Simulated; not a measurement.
# Na6ZnSn: a short molecular-dynamics run

What does Na6ZnSn do over 40 steps of 1.5 fs under a Langevin thermostat at 1200 K? The cell is a defect cell of 8 atoms, taken as it stands, without a relaxation.

Method: DFT PBE, plane waves, PAW, scalar-relativistic, no spin polarisation.

## 1. Starting point

The cell holds 8 atoms (Na6SnZn): a = 5.516 Å, b = 5.990 Å, c = 9.248 Å, α = 79.65°, β = 89.43°, γ = 119.80°.

As a file:

```
Sn Zn Na
1.0
    -0.11824    5.51485   -0.04666
     5.25725   -2.86627   -0.14856
     1.66391    0.05038   -9.09646
Sn Zn Na
1 1 6
Direct
  0.16527 0.27990 0.77039
  0.05824 0.03573 0.00172
  0.49976 0.97276 0.72103
  0.55359 0.08080 0.26148
  0.27850 0.53073 0.07185
  0.66309 0.37483 0.94048
  0.16752 0.36180 0.39157
  0.82268 0.65502 0.59180
```

## 2. Molecular dynamics

File input.yaml:

```yaml
crystal:
  lattice:
    - [-0.118239, 5.514845, -0.046663]
    - [5.257252, -2.866269, -0.148556]
    - [1.663911, 0.050385, -9.096456]
  atoms:
    - { symbol: Sn, position: [0.165272, 0.279903, 0.770392] }
    - { symbol: Zn, position: [0.058244, 0.035726, 0.001717] }
    - { symbol: Na, position: [0.499762, 0.972755, 0.721034] }
    - { symbol: Na, position: [0.553588, 0.080798, 0.261478] }
    - { symbol: Na, position: [0.278501, 0.530728, 0.071845] }
    - { symbol: Na, position: [0.663093, 0.374832, 0.940482] }
    - { symbol: Na, position: [0.167517, 0.361803, 0.391569] }
    - { symbol: Na, position: [0.822681, 0.655021, 0.591797] }
kpoints:
  mp_grid: { grid: [3, 3, 2] }
scf:
  occupations: { method: fermi_dirac, width: 0.1 }
hamiltonian:
  pseudopotentials: { kind: paw }
  xc: pbe
basis:
  ecutwfc: 420
md:
  timestep: 1.5
  n_steps: 40
  ensemble: nvt_langevin
  temperature: 1200.0
  initial_velocities: maxwell_boltzmann
  seed: 454273
```

Started as:

```
> dft run input.yaml --threads 2 --pin off --max-ram 2560MiB --backend cpu --events-out ev --progress --plain --runs-dir out
```

Output:

```text
Warning: md: disabling space-group detection — thermal motion breaks the input geometry's symmetry, so no spatial operation reduces the k-mesh or symmetrises the density; time reversal is kept, so that k and −k are solved as one point where they differ and the mesh holds both, and exact exchange and, on two spinor components, a DFT+U term hold to it where the run has them: on two components no moment then forms, and a state that bears one, which a typed moment (crystal.atoms[].spin; refused beside efield: under a hybrid functional) reaches, can lie lower, under hf by electronvolts; crystal.symmetry.detect: false (a key that needs symmetry detection or time reversal refuses this as the deck is read) with time_reversal: false beside it drops time reversal too
Warning: RAYON_NUM_THREADS=2 ignored (pool sized by the plan → 2); use --threads N
Engine: dft, aarch64-unknown-linux-gnu
Pseudopotentials: kind: paw
Pseudopotential: Sn, paw, valence charge 14, recommended cutoff 420 eV (normal), Sn.paw
Pseudopotential: Zn, paw, valence charge 12, recommended cutoff 420 eV (normal), Zn.paw
Pseudopotential: Na, paw, valence charge 9, recommended cutoff 420 eV (normal), Na.paw
Functional definition: PBE
  parameter kappa = 0.804
  parameter beta = 0.06672455060314922
  exchange = pbe_x(kappa = kappa, mu = beta*pi^2/3)
  correlation = pbe_c(beta = beta)
Crystal: 8 atoms, lattice volume = 259.051 Å³
Basis set: ecut = 420 eV, 5053 PW (Γ), exchange–correlation on 80×90×128 points (8 copies of the dense FFT grid, shifted against one another)
Bands: 48, of which v1, the nominal top of the filled ones, is band 40 counted from 1 (39 counted from 0)
Symmetry: 1 space group operations
k-points: 10 of 18 (time reversal used)
Non-local potential: Sn, projectors of the file, l = 0: 2, l = 1: 2, l = 2: 2, l = 3: 2
Non-local potential: Zn, projectors of the file, l = 0: 2, l = 1: 2, l = 2: 3, l = 3: 1
Non-local potential: Na, projectors of the file, l = 0: 3, l = 1: 2, l = 2: 1
PAW form: soft (Blöchl's): semilocal exchange-correlation on the pseudo side does not see the compensation charge
PAW one-centre angular grid: Sn, 590 points (default); XC on 64 Gauss nodes
PAW one-centre angular grid: Zn, 590 points (default); XC on 64 Gauss nodes
PAW one-centre angular grid: Na, 110 points (default); XC on 64 Gauss nodes
Initial density: superposition of atomic densities (neutral atoms: chi_scale 0, normalization atom), corrected by the library's trained network
Initial wavefunctions: pseudopotential atomic-orbital guess
Functional: x = pbe(κ = 0.804, μ = 0.2195149727645171), c = pbe(β = 0.06672455060314922)
SCF iter   1: F=—  HF=-18260.618057 eV  |F-HF|=—  |Δ(HF+E_count)|=         —  Δρ=2.33e-3  dr2=8.34e-2  ethr=1.77e-3  ⟨swp⟩=9.2  Hψ=2192  notcnv=0
preconditioner: auto → Kerker (q_TF=auto, 2.243 Å⁻¹)  [metal: Δε(μ)=0.160 eV  Ē_g=6.936 eV  σ=0.100 eV  W_gap=0.36  n_scr=46 (ndim 8)  ℏωp=10.8 eV  f_vac=0.005  D(μ)=3.00/eV (n_scr^D=16)]
SCF iter   2: F=—  HF=-18260.610146 eV  |F-HF|=—  |Δ(HF+E_count)|=   7.91e-3  Δρ=1.63e-3  dr2=4.89e-2  ethr=1.04e-4  ⟨swp⟩=1.0  Hψ=560  notcnv=0
SCF iter   3: F=—  HF=-18260.603230 eV  |F-HF|=—  |Δ(HF+E_count)|=   6.92e-3  Δρ=9.59e-4  dr2=7.54e-3  ethr=6.11e-5  ⟨swp⟩=1.9  Hψ=503  notcnv=0
SCF iter   4: F=—  HF=-18260.601815 eV  |F-HF|=—  |Δ(HF+E_count)|=   1.41e-3  Δρ=6.34e-4  dr2=1.75e-3  ethr=9.42e-6  ⟨swp⟩=2.0  Hψ=587  notcnv=0
SCF iter   5: F=—  HF=-18260.601525 eV  |F-HF|=—  |Δ(HF+E_count)|=   2.90e-4  Δρ=2.73e-4  dr2=9.06e-4  ethr=2.19e-6  ⟨swp⟩=2.0  Hψ=548  notcnv=0
SCF iter   6: F=—  HF=-18260.601397 eV  |F-HF|=—  |Δ(HF+E_count)|=   1.28e-4  Δρ=1.61e-4  dr2=1.86e-4  ethr=1.13e-6  ⟨swp⟩=1.6  Hψ=533  notcnv=0
SCF iter   7: F=—  HF=-18260.601355 eV  |F-HF|=—  |Δ(HF+E_count)|=   4.23e-5  Δρ=4.78e-5  dr2=2.15e-5  ethr=2.33e-7  ⟨swp⟩=3.0  Hψ=948  notcnv=0
SCF iter   8: F=—  HF=-18260.601350 eV  |F-HF|=—  |Δ(HF+E_count)|=   5.01e-6  Δρ=2.12e-5  dr2=3.39e-6  ethr=2.68e-8  ⟨swp⟩=2.0  Hψ=521  notcnv=0
SCF iter   9: F=—  HF=-18260.601421 eV  |F-HF|=—  |Δ(HF+E_count)|=   7.08e-5  Δρ=8.86e-6  dr2=5.92e-7  ethr=4.24e-9  ⟨swp⟩=2.0  Hψ=642  notcnv=0
SCF iter  10: F=—  HF=-18260.601421 eV  |F-HF|=—  |Δ(HF+E_count)|=   5.86e-8  Δρ=5.38e-6  dr2=1.82e-7  ethr=7.40e-10  ⟨swp⟩=2.0  Hψ=646  notcnv=0
SCF iter  11: F=—  HF=-18260.601421 eV  |F-HF|=—  |Δ(HF+E_count)|=   4.41e-8  Δρ=1.65e-6  dr2=2.39e-8  ethr=2.28e-10  ⟨swp⟩=2.0  Hψ=641  notcnv=0
SCF iter  12: F=—  HF=-18260.601421 eV  |F-HF|=—  |Δ(HF+E_count)|=  6.37e-10  Δρ=1.31e-6  dr2=8.72e-9  ethr=1.00e-11  ⟨swp⟩=4.4  Hψ=1455  notcnv=0
SCF iter  13: F=-18260.601421 eV  HF=-18260.601421 eV  |F-HF|=5.26e-9  |Δ(HF+E_count)|=  5.71e-10  Δρ=1.17e-6  dr2=2.93e-9  ethr=1.00e-11  ⟨swp⟩=5.0  Hψ=1487  notcnv=0
SCF 1 converged in 13 iterations: F = -18260.601421 eV  dr2 = 2.93e-9
md step     0: t =     0.00 fs  T =  1050.0 K  F+E_penalty+E_count = -18260.60142072 eV  E_kin = 1.085784 eV  (13 SCF iters)
[... 13 lines left out ...]
md step     1: t =     1.50 fs  T =  1051.8 K  F+E_penalty+E_count = -18260.61024907 eV  E_kin = 1.087617 eV  (8 SCF iters)
[... 10 lines left out ...]
md step     2: t =     3.00 fs  T =  1126.2 K  F+E_penalty+E_count = -18260.62592327 eV  E_kin = 1.164619 eV  (7 SCF iters)
[... 1 line left out ...]
md step     3: t =     4.50 fs  T =  1208.1 K  F+E_penalty+E_count = -18260.64586824 eV  E_kin = 1.249242 eV  (8 SCF iters)
md step     4: t =     6.00 fs  T =  1129.7 K  F+E_penalty+E_count = -18260.67111550 eV  E_kin = 1.168169 eV  (7 SCF iters)
md step     5: t =     7.50 fs  T =  1118.3 K  F+E_penalty+E_count = -18260.70643128 eV  E_kin = 1.156407 eV  (5 SCF iters)
md step     6: t =     9.00 fs  T =  1153.3 K  F+E_penalty+E_count = -18260.75123236 eV  E_kin = 1.192646 eV  (5 SCF iters)
md step     7: t =    10.50 fs  T =  1239.0 K  F+E_penalty+E_count = -18260.80074093 eV  E_kin = 1.281263 eV  (5 SCF iters)
md step     8: t =    12.00 fs  T =  1157.8 K  F+E_penalty+E_count = -18260.85047037 eV  E_kin = 1.197206 eV  (5 SCF iters)
md step     9: t =    13.50 fs  T =  1116.4 K  F+E_penalty+E_count = -18260.89704291 eV  E_kin = 1.154496 eV  (5 SCF iters)
md step    10: t =    15.00 fs  T =  1106.5 K  F+E_penalty+E_count = -18260.93878382 eV  E_kin = 1.144220 eV  (7 SCF iters)
md step    11: t =    16.50 fs  T =  1106.9 K  F+E_penalty+E_count = -18260.97789975 eV  E_kin = 1.144630 eV  (4 SCF iters)
md step    12: t =    18.00 fs  T =  1148.4 K  F+E_penalty+E_count = -18261.01673364 eV  E_kin = 1.187510 eV  (6 SCF iters)
md step    13: t =    19.50 fs  T =  1131.6 K  F+E_penalty+E_count = -18261.05050867 eV  E_kin = 1.170115 eV  (6 SCF iters)
md step    14: t =    21.00 fs  T =  1047.5 K  F+E_penalty+E_count = -18261.08091482 eV  E_kin = 1.083198 eV  (7 SCF iters)
md step    15: t =    22.50 fs  T =  1131.3 K  F+E_penalty+E_count = -18261.10886209 eV  E_kin = 1.169881 eV  (7 SCF iters)
md step    16: t =    24.00 fs  T =  1108.0 K  F+E_penalty+E_count = -18261.13100008 eV  E_kin = 1.145801 eV  (6 SCF iters)
md step    17: t =    25.50 fs  T =  1204.7 K  F+E_penalty+E_count = -18261.15127452 eV  E_kin = 1.245734 eV  (5 SCF iters)
md step    18: t =    27.00 fs  T =  1211.5 K  F+E_penalty+E_count = -18261.17085168 eV  E_kin = 1.252756 eV  (6 SCF iters)
md step    19: t =    28.50 fs  T =  1065.5 K  F+E_penalty+E_count = -18261.18661413 eV  E_kin = 1.101807 eV  (6 SCF iters)
md step    20: t =    30.00 fs  T =  1007.0 K  F+E_penalty+E_count = -18261.19902492 eV  E_kin = 1.041352 eV  (9 SCF iters)
md step    21: t =    31.50 fs  T =  1043.9 K  F+E_penalty+E_count = -18261.21008832 eV  E_kin = 1.079517 eV  (6 SCF iters)
md step    22: t =    33.00 fs  T =  1040.8 K  F+E_penalty+E_count = -18261.21935271 eV  E_kin = 1.076298 eV  (5 SCF iters)
md step    23: t =    34.50 fs  T =  1069.3 K  F+E_penalty+E_count = -18261.22403908 eV  E_kin = 1.105782 eV  (6 SCF iters)
md step    24: t =    36.00 fs  T =  1044.4 K  F+E_penalty+E_count = -18261.22495376 eV  E_kin = 1.079947 eV  (6 SCF iters)
md step    25: t =    37.50 fs  T =  1007.5 K  F+E_penalty+E_count = -18261.22349988 eV  E_kin = 1.041833 eV  (5 SCF iters)
md step    26: t =    39.00 fs  T =   884.4 K  F+E_penalty+E_count = -18261.21980625 eV  E_kin = 0.914502 eV  (6 SCF iters)
md step    27: t =    40.50 fs  T =   911.4 K  F+E_penalty+E_count = -18261.21441615 eV  E_kin = 0.942448 eV  (6 SCF iters)
md step    28: t =    42.00 fs  T =   844.7 K  F+E_penalty+E_count = -18261.20708526 eV  E_kin = 0.873508 eV  (6 SCF iters)
md step    29: t =    43.50 fs  T =   909.6 K  F+E_penalty+E_count = -18261.19813950 eV  E_kin = 0.940638 eV  (6 SCF iters)
md step    30: t =    45.00 fs  T =   871.8 K  F+E_penalty+E_count = -18261.18725997 eV  E_kin = 0.901473 eV  (9 SCF iters)
md step    31: t =    46.50 fs  T =   858.1 K  F+E_penalty+E_count = -18261.17478083 eV  E_kin = 0.887331 eV  (6 SCF iters)
md step    32: t =    48.00 fs  T =   787.2 K  F+E_penalty+E_count = -18261.16173299 eV  E_kin = 0.814065 eV  (5 SCF iters)
md step    33: t =    49.50 fs  T =   748.7 K  F+E_penalty+E_count = -18261.14992845 eV  E_kin = 0.774209 eV  (7 SCF iters)
md step    34: t =    51.00 fs  T =   692.7 K  F+E_penalty+E_count = -18261.13992452 eV  E_kin = 0.716345 eV  (7 SCF iters)
md step    35: t =    52.50 fs  T =   732.8 K  F+E_penalty+E_count = -18261.13126110 eV  E_kin = 0.757770 eV  (7 SCF iters)
md step    36: t =    54.00 fs  T =   749.3 K  F+E_penalty+E_count = -18261.12405125 eV  E_kin = 0.774888 eV  (7 SCF iters)
md step    37: t =    55.50 fs  T =   751.8 K  F+E_penalty+E_count = -18261.11672419 eV  E_kin = 0.777403 eV  (6 SCF iters)
md step    38: t =    57.00 fs  T =   817.8 K  F+E_penalty+E_count = -18261.10983757 eV  E_kin = 0.845648 eV  (7 SCF iters)
md step    39: t =    58.50 fs  T =   866.7 K  F+E_penalty+E_count = -18261.10201444 eV  E_kin = 0.896282 eV  (7 SCF iters)
[... 11 lines left out ...]
md step    40: t =    60.00 fs  T =   928.3 K  F+E_penalty+E_count = -18261.09238078 eV  E_kin = 0.959983 eV  (8 SCF iters)
SCF converged after 8 iterations
Free energy (F): -18261.092381 eV
Harris-Foulkes:  -18261.092381 eV  (|F-HF|=4.26e-9)
Internal energy: -18260.961353 eV  (E = F + TS)
E sigma→0 (E₀):  -18261.026867 eV
Entropy (-TS):   -0.131028 eV (-16.378 meV/atom)
Fermi energy:    3.137140 eV
--- Per-component energies (eV) ---
  E_band       = -1588.529519
  E_kinetic    = 1038.938817
  E_local      = -12112.801350  (includes V_loc(G=0)·N_el)
  E_nonlocal   = 1270.535462
  E_hartree    = 4823.447306
  E_xc         = -749.691338
  E_vxc        = -443.235797  (∫ρ·V_xc dr)
  E_paw        = -7541.424737  (= ΣΔE_a)
  E_vpaw       = -988.859357  (= ΣTr[D̂ρ^β])
  E_aug_tail   = -0.000555  (compensation charges beyond the density's cutoff)
  E_ewald      = -4989.964959
  E_smearing   = -0.131028  (= −TS)
  E_closure    = -0.000000  (closes the sum)
  Σ components = -18261.092381   (vs F -18261.092381, Δ=0.00e0)
--- Forces (eV/Å), atoms counted from 1 ---
  atom   1  Sn    -0.15684111    -0.15148972    -0.89709100
  atom   2  Zn    -0.02967958    -0.11044234     0.04327094
  atom   3  Na     0.23088343     0.09565879    -0.05363882
  atom   4  Na    -0.36505076    -0.49852767     0.46110571
  atom   5  Na     0.17686283     0.31849322    -0.04363520
  atom   6  Na    -0.11526136    -0.01930431    -0.14577724
  atom   7  Na     0.11938876     0.46077949     0.57516066
  atom   8  Na     0.13969630    -0.09516498     0.06059325
  max |Σ_I F_I| component: 1.17e-5 eV/Å
--- MD trajectory: 40 steps, t = 0.0 → 60.0 fs ---
  final state: T = 928.3 K   F+E_penalty+E_count = -18261.09238078 eV   E_kin = 0.959983 eV
```

Wall time 4.8 min (2 threads of Arm Neoverse N1, shared host); peak memory 0.58 GiB.

## 3. The trajectory

One step in 3; energies are changes from step 0; msd is the mean square displacement from the start, the centre of mass held:

```csv
time (fs),T (K),potential energy change (meV/atom),msd Na (Å²),msd Zn (Å²),msd Sn (Å²)
0.0,1050,0.0,0.000,0.000,0.000
4.5,1208,-5.6,0.003,0.001,0.000
9.0,1153,-18.7,0.011,0.003,0.000
13.5,1116,-37.0,0.023,0.008,0.001
18.0,1148,-51.9,0.038,0.014,0.003
22.5,1131,-63.4,0.056,0.022,0.005
27.0,1211,-71.2,0.077,0.033,0.009
31.5,1044,-76.1,0.100,0.046,0.013
36.0,1044,-77.9,0.124,0.060,0.019
40.5,911,-76.6,0.149,0.075,0.026
45.0,872,-73.2,0.175,0.090,0.034
49.5,749,-68.6,0.199,0.102,0.041
54.0,749,-65.3,0.219,0.116,0.048
58.5,867,-62.6,0.237,0.129,0.056
60.0,928,-61.4,0.244,0.134,0.059
```

time (fs), T (K) and a bar:
```
      0.0       1050 ###################
      3.0       1126 #######################
      4.5       1208 ############################
      7.5       1118 #######################
     10.5       1239 ##############################
     13.5       1116 #######################
     15.0       1107 ######################
     18.0       1148 #########################
     21.0       1047 ###################
     24.0       1108 ######################
     25.5       1205 ############################
     28.5       1065 ####################
     31.5       1044 ##################
     34.5       1069 ####################
     36.0       1044 ##################
     39.0        884 #########
     42.0        845 #######
     45.0        872 ########
     46.5        858 #######
     49.5        749 #
     52.5        733 
     55.5        752 #
     57.0        818 #####
     60.0        928 ############
```

## 4. Snapshots as a file

Positions (Å) and forces (eV/Å):

```xyz
8
Lattice="-0.118 5.515 -0.047 5.257 -2.866 -0.149 1.664 0.050 -9.096" Properties=species:S:1:pos:R:3:forces:R:3 pbc="T T T" time_fs=7.5 T=1118 dE=-0.1050
Sn    2.728    0.156   -7.044    1.072   -0.645    3.200
Zn    0.194    0.242   -0.056   -1.749   -0.013   -2.933
Na    6.198   -0.003   -6.646   -0.159    0.030    0.003
Na    0.860    2.918   -2.440   -0.270   -0.204   -0.036
Na    2.858   -0.042   -0.756    0.717   -0.085    0.178
Na    3.482    2.615   -8.588    0.248    0.671   -0.005
Na    2.590   -0.170   -3.673    0.041    0.189   -0.583
Na    4.256    2.680   -5.515    0.100    0.056    0.175
8
Lattice="-0.118 5.515 -0.047 5.257 -2.866 -0.149 1.664 0.050 -9.096" Properties=species:S:1:pos:R:3:forces:R:3 pbc="T T T" time_fs=15.0 T=1107 dE=-0.3374
Sn    2.715    0.163   -7.016    0.659   -0.622    2.206
Zn    0.179    0.259   -0.112   -1.314   -0.026   -2.008
Na    6.165   -0.027   -6.579   -0.158    0.056   -0.039
Na    0.884    2.997   -2.472   -0.288   -0.283    0.038
Na    2.857   -0.111   -0.742    0.695    0.007    0.157
Na    3.495    2.634   -8.540    0.200    0.553   -0.067
Na    2.652   -0.228   -3.738    0.040    0.265   -0.483
Na    4.181    2.670   -5.496    0.166    0.052    0.197
8
Lattice="-0.118 5.515 -0.047 5.257 -2.866 -0.149 1.664 0.050 -9.096" Properties=species:S:1:pos:R:3:forces:R:3 pbc="T T T" time_fs=22.5 T=1131 dE=-0.5074
Sn    2.700    0.160   -6.988    0.390   -0.559    1.380
Zn    0.149    0.261   -0.166   -0.950   -0.033   -1.304
Na    6.131   -0.049   -6.562   -0.165    0.074   -0.059
Na    0.895    3.081   -2.544   -0.299   -0.338    0.121
Na    2.866   -0.165   -0.748    0.628    0.092    0.149
Na    3.509    2.662   -8.501    0.143    0.404   -0.121
Na    2.708   -0.247   -3.815    0.030    0.311   -0.360
Na    4.106    2.657   -5.462    0.223    0.049    0.194
8
Lattice="-0.118 5.515 -0.047 5.257 -2.866 -0.149 1.664 0.050 -9.096" Properties=species:S:1:pos:R:3:forces:R:3 pbc="T T T" time_fs=30.0 T=1007 dE=-0.5976
Sn    2.689    0.169   -6.953    0.165   -0.523    0.688
Zn    0.113    0.282   -0.222   -0.653   -0.042   -0.749
Na    6.067   -0.072   -6.553   -0.099    0.100   -0.077
Na    0.915    3.141   -2.628   -0.325   -0.392    0.212
Na    2.877   -0.217   -0.749    0.551    0.160    0.119
Na    3.541    2.678   -8.448    0.088    0.312   -0.179
Na    2.732   -0.273   -3.895    0.043    0.371   -0.202
Na    4.078    2.670   -5.429    0.229    0.015    0.189
8
Lattice="-0.118 5.515 -0.047 5.257 -2.866 -0.149 1.664 0.050 -9.096" Properties=species:S:1:pos:R:3:forces:R:3 pbc="T T T" time_fs=37.5 T=1007 dE=-0.6221
Sn    2.670    0.173   -6.916    0.059   -0.412    0.167
Zn    0.086    0.306   -0.266   -0.435   -0.048   -0.413
Na    6.016   -0.087   -6.559   -0.023    0.120   -0.080
Na    0.936    3.201   -2.705   -0.362   -0.444    0.294
Na    2.909   -0.249   -0.739    0.464    0.226    0.066
Na    3.593    2.711   -8.414    0.021    0.176   -0.150
Na    2.745   -0.307   -3.970    0.069    0.444   -0.012
Na    4.089    2.695   -5.365    0.207   -0.062    0.130
8
Lattice="-0.118 5.515 -0.047 5.257 -2.866 -0.149 1.664 0.050 -9.096" Properties=species:S:1:pos:R:3:forces:R:3 pbc="T T T" time_fs=45.0 T=872 dE=-0.5858
Sn    2.652    0.177   -6.875   -0.007   -0.325   -0.261
Zn    0.058    0.321   -0.300   -0.271   -0.062   -0.192
Na    5.980   -0.092   -6.570    0.023    0.131   -0.076
Na    0.959    3.255   -2.791   -0.393   -0.488    0.376
Na    2.948   -0.258   -0.735    0.374    0.260    0.031
Na    3.641    2.735   -8.371   -0.028    0.096   -0.148
Na    2.756   -0.315   -4.024    0.101    0.493    0.179
Na    4.096    2.709   -5.303    0.201   -0.105    0.092
8
Lattice="-0.118 5.515 -0.047 5.257 -2.866 -0.149 1.664 0.050 -9.096" Properties=species:S:1:pos:R:3:forces:R:3 pbc="T T T" time_fs=52.5 T=733 dE=-0.5298
Sn    2.641    0.173   -6.841   -0.071   -0.251   -0.596
Zn    0.023    0.332   -0.322   -0.146   -0.083   -0.060
Na    5.926   -0.089   -6.595    0.106    0.125   -0.066
Na    0.984    3.261   -2.889   -0.406   -0.521    0.444
Na    2.990   -0.277   -0.735    0.274    0.277   -0.011
Na    3.683    2.734   -8.330   -0.066    0.060   -0.157
Na    2.736   -0.298   -4.063    0.134    0.510    0.373
Na    4.114    2.721   -5.252    0.175   -0.116    0.073
8
Lattice="-0.118 5.515 -0.047 5.257 -2.866 -0.149 1.664 0.050 -9.096" Properties=species:S:1:pos:R:3:forces:R:3 pbc="T T T" time_fs=60.0 T=928 dE=-0.4910
Sn    2.651    0.165   -6.815   -0.157   -0.151   -0.897
Zn   -0.011    0.343   -0.349   -0.030   -0.110    0.043
Na    5.860   -0.062   -6.634    0.231    0.096   -0.054
Na    0.984    3.231   -2.983   -0.365   -0.499    0.461
Na    3.037   -0.307   -0.759    0.177    0.318   -0.044
Na    3.715    2.760   -8.307   -0.115   -0.019   -0.146
Na    2.723   -0.248   -4.088    0.119    0.461    0.575
Na    4.139    2.736   -5.217    0.140   -0.095    0.061
```

## 5. What came out

```
                             quantity                            value
                               length               40 steps of 1.5 fs
     temperature, first and last step                   1050 and 928 K
             temperature, second half   mean 884 K, from 693 to 1069 K
        potential energy, second half      -71 meV/atom from the start
mean square displacement, second half  Na 0.172, Zn 0.088, Sn 0.034 Å²
```

In words: Against a set 1200 K the second half averages 884 K, going from 1007 to 928 K over that half. The farthest move is 0.72 Å, and the mean nearest distance 2.9 Å: no atom has changed site so far. Settings off the usual here: magnetization. A run of 60 fs with 8 atoms shows the motion but fixes no equilibrium value.
